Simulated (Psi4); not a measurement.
# C2H4ClSi (SMILES C=C[SiH]Cl) at UHF/cc-pV(Q+d)Z (density fitting, sweep point 6)

What is the vertical electron affinity of C2H4ClSi at UHF/cc-pV(Q+d)Z (density fitting, sweep point 6)? Input form: a Python script.

The calculation is run with Psi4 1.11.

### 1 The structure to begin with

The species is C2H4ClSi (8 atoms), meant as a doublet with charge 0. SMILES: `C=C[SiH]Cl`. Geometry: relaxed at PBE0-D4/def2-TZVP.

Bond lengths: C1–C2 1.335 Å, C2–Si3 1.841 Å, Si3–Cl4 2.059 Å, C1–H5 1.087 Å, C1–H6 1.086 Å, C2–H7 1.088 Å, Si3–H8 1.489 Å. Angles: C1–C2–Si3 122.0°, C2–Si3–Cl4 111.3°, C1–C2–H7 119.1°, Si3–C2–H7 118.7°, C2–C1–H5 121.9°, C2–C1–H6 122.0°, C2–Si3–H8 111.0°, Cl4–Si3–H8 109.0°, H5–C1–H6 116.1°.

### 2 The energy at UHF/cc-pV(Q+d)Z (density fitting, sweep point 6)

c2h4clsi.py reads:

```python
import psi4

psi4.set_memory('1600 MB')
psi4.set_num_threads(1)
psi4.core.set_output_file('run.log', False)

mol = psi4.geometry("""
0 2
C      0.647000     1.027000    -0.659700
C      0.628500    -0.066700     0.105400
Si    -0.903600    -0.642600     0.947100
Cl    -1.031600    -2.697900     0.941300
H     -0.256900     1.588200    -0.880600
H      1.563900     1.404900    -1.102500
H      1.561300    -0.591000     0.301600
H     -2.116300    -0.079100     0.291500
symmetry c1
""")

psi4.set_options(dict(reference='uhf', puream=True, scf_type='df', maxiter=100))

e_tot, wfn = psi4.energy("hf/cc-pV(Q+d)Z", return_wfn=True)
print(f'hf/cc-pV(Q+d)Z energy: {e_tot:.10f} Eh')
for k, v in sorted(psi4.core.scalar_variables().items()):
    print(f'{k:45s} {v:18.10f}')
```

Launch:

```
python c2h4clsi.py
```

run.log:

```text
[...]
  Running in c1 symmetry.
[...]
  Nuclear repulsion =  182.848461531702696
[...]
  Multiplicity = 2
[...]
  Nalpha       = 24
  Nbeta        = 23
[...]
    Number of basis functions: 358
[...]
   @DF-UHF iter   1:  -826.36792032755511   -5.58834e-01   1.40833e-03 ADIIS/DIIS
[...]
   @DF-UHF iter  13:  -826.57052100405815   -6.05941e-07   4.06768e-07 DIIS
[...]
   @S^2 Observed:                8.658619138E-01
[...]
    Orbital Energies [Eh]
    ---------------------
    Alpha Occupied:
       1A   -104.825964     2A    -68.817010     3A    -11.257120
       4A    -11.231958     5A    -10.553219     6A     -8.020929
       7A     -8.018982     8A     -8.018628     9A     -6.163509
      10A     -4.275124    11A     -4.266868    12A     -4.265817
      13A     -1.098011    14A     -1.055924    15A     -0.811368
      16A     -0.705618    17A     -0.636347    18A     -0.584541
      19A     -0.526095    20A     -0.495121    21A     -0.491512
      22A     -0.449833    23A     -0.417810    24A     -0.326309
    Alpha Virtual:
      25A      0.094811    26A      0.115188    27A      0.118555
[...]
  @DF-UHF Final Energy:  -826.57052100405815
   => Energetics <=
    Nuclear Repulsion Energy =            182.8484615317026964
    One-Electron Energy =               -1504.7046026033340240
    Two-Electron Energy =                 495.2856200675731202
    Total Energy =                       -826.5705210040582642
  UHF NO Occupations:
  HONO-2 :   22  A 1.9987556
  HONO-1 :   23  A 1.9435937
  HONO-0 :   24  A 1.0000000
  LUNO+0 :   25  A 0.0564063
  LUNO+1 :   26  A 0.0012444
[...]
 Multipole Moments:
 ------------------------------------------------------------------------------------
     Multipole            Electronic (a.u.)      Nuclear  (a.u.)        Total (a.u.)
 ------------------------------------------------------------------------------------
 L = 1.  Multiply by 2.5417464519 to convert [e a0] to [Debye]
 Dipole X            :         -2.7320918            3.0515260            0.3194343
 Dipole Y            :         -6.9834444            7.7245170            0.7410726
 Dipole Z            :          3.5145448           -3.7566111           -0.2420663
 Magnitude           :                                                    0.8425099
[...]
```

Standard output:

```text
hf/cc-pV(Q+d)Z energy: -826.5705210041 Eh
CURRENT ENERGY                                   -826.5705210041
CURRENT REFERENCE ENERGY                         -826.5705210041
DD SOLVATION ENERGY                                 0.0000000000
HF KINETIC ENERGY                                 826.5580817915
HF POTENTIAL ENERGY                             -1653.1286027955
HF TOTAL ENERGY                                  -826.5705210041
HF VIRIAL RATIO                                     2.0000150494
NUCLEAR REPULSION ENERGY                          182.8484615317
ONE-ELECTRON ENERGY                             -1504.7046026033
PCM POLARIZATION ENERGY                             0.0000000000
PE ENERGY                                           0.0000000000
SCF ITERATION ENERGY                             -826.5705210041
SCF ITERATIONS                                     13.0000000000
SCF TOTAL ENERGY                                 -826.5705210041
TWO-ELECTRON ENERGY                               495.2856200676
```

Run time: 22 s. Hardware: 1 thread of AMD EPYC 7B13 (Zen 3), shared host; peak memory 1.1 GiB.

### 3 The singlet anion

calc.py reads:

```python
import psi4

psi4.set_memory('1600 MB')
psi4.set_num_threads(1)
psi4.set_output_file('psi4.out', False)

geom = psi4.geometry("""
-1 1
C      0.647000     1.027000    -0.659700
C      0.628500    -0.066700     0.105400
Si    -0.903600    -0.642600     0.947100
Cl    -1.031600    -2.697900     0.941300
H     -0.256900     1.588200    -0.880600
H      1.563900     1.404900    -1.102500
H      1.561300    -0.591000     0.301600
H     -2.116300    -0.079100     0.291500
symmetry c1
""")

psi4.set_options({
    'basis': 'cc-pV(Q+d)Z',
    'puream': True,
    'scf_type': 'df',
})

energy_value, wavefunction = psi4.energy("hf", molecule=geom, return_wfn=True)
print('E =', round(energy_value, 9))
```

Launch:

```
python calc.py
```

psi4.out:

```text
[...]
  Running in c1 symmetry.
[...]
  Nuclear repulsion =  182.848461531702696
[...]
  Multiplicity = 1
[...]
  Nalpha       = 24
  Nbeta        = 24
[...]
    Number of basis functions: 358
[...]
   @DF-RHF iter   1:  -826.26604823146272   -4.56962e-01   1.78988e-03 ADIIS/DIIS
[...]
   @DF-RHF iter  10:  -826.55887222277761   -1.59048e-07   2.30371e-07 DIIS
[...]
    Orbital Energies [Eh]
    ---------------------
    Doubly Occupied:
       1A   -104.630973     2A    -68.556375     3A    -11.058961
       4A    -11.056384     5A    -10.359254     6A     -7.826149
       7A     -7.825201     8A     -7.825009     9A     -5.904881
      10A     -4.011107    11A     -4.009617    12A     -4.009333
      13A     -0.903192    14A     -0.865026    15A     -0.622985
      16A     -0.497232    17A     -0.443792    18A     -0.393712
      19A     -0.321405    20A     -0.305202    21A     -0.293598
      22A     -0.255946    23A     -0.223763    24A     -0.032900
[...]
  @DF-RHF Final Energy:  -826.55887222277761
   => Energetics <=
    Nuclear Repulsion Energy =            182.8484615317026964
    One-Electron Energy =               -1514.3506704022613576
    Two-Electron Energy =                 504.9433366477811091
    Total Energy =                       -826.5588722227776088
[...]
 Multipole Moments:
 ------------------------------------------------------------------------------------
     Multipole            Electronic (a.u.)      Nuclear  (a.u.)        Total (a.u.)
 ------------------------------------------------------------------------------------
 L = 1.  Multiply by 2.5417464519 to convert [e a0] to [Debye]
 Dipole X            :         -2.4817062            3.0515260            0.5698198
 Dipole Y            :         -8.2394172            7.7245170           -0.5149002
 Dipole Z            :          2.7398925           -3.7566111           -1.0167186
 Magnitude           :                                                    1.2741795
[...]
```

Standard output:

```text
E = -826.558872223
```

It took 13 s on 1 thread of AMD EPYC 7B13 (Zen 3), shared host; peak memory 1.1 GiB.

### 4 Outcome

Level: UHF/cc-pV(Q+d)Z (density fitting, sweep point 6).

| quantity | value |
| --- | --- |
| doublet C2H4ClSi: total energy | -826.57052 Eh |
| doublet C2H4ClSi: dipole moment | 2.14 D |
| doublet C2H4ClSi: HOMO energy (highest over α and β) | -8.88 eV |
| doublet C2H4ClSi: LUMO energy (lowest over α and β) | 1.27 eV |
| doublet C2H4ClSi: ⟨S²⟩ | 0.866 |
| singlet anion: total energy | -826.55887 Eh |
| singlet anion: HOMO energy | -0.90 eV |
| singlet anion: LUMO energy | 6.91 eV |
| singlet anion: HOMO–LUMO gap (to an unbound level, set by the basis) | 7.81 eV |
| vertical electron affinity (to the singlet anion) | -0.317 eV |

**Reading.** The anion lies 0.32 eV (30.6 kJ/mol) above the neutral: the electron isn't bound at this level, and such a value depends on the basis. Hartree–Fock misses the correlation that binds many anions. ⟨S²⟩ (doublet C2H4ClSi) is 0.87 where a pure doublet has 0.75: the reference is spin-contaminated.
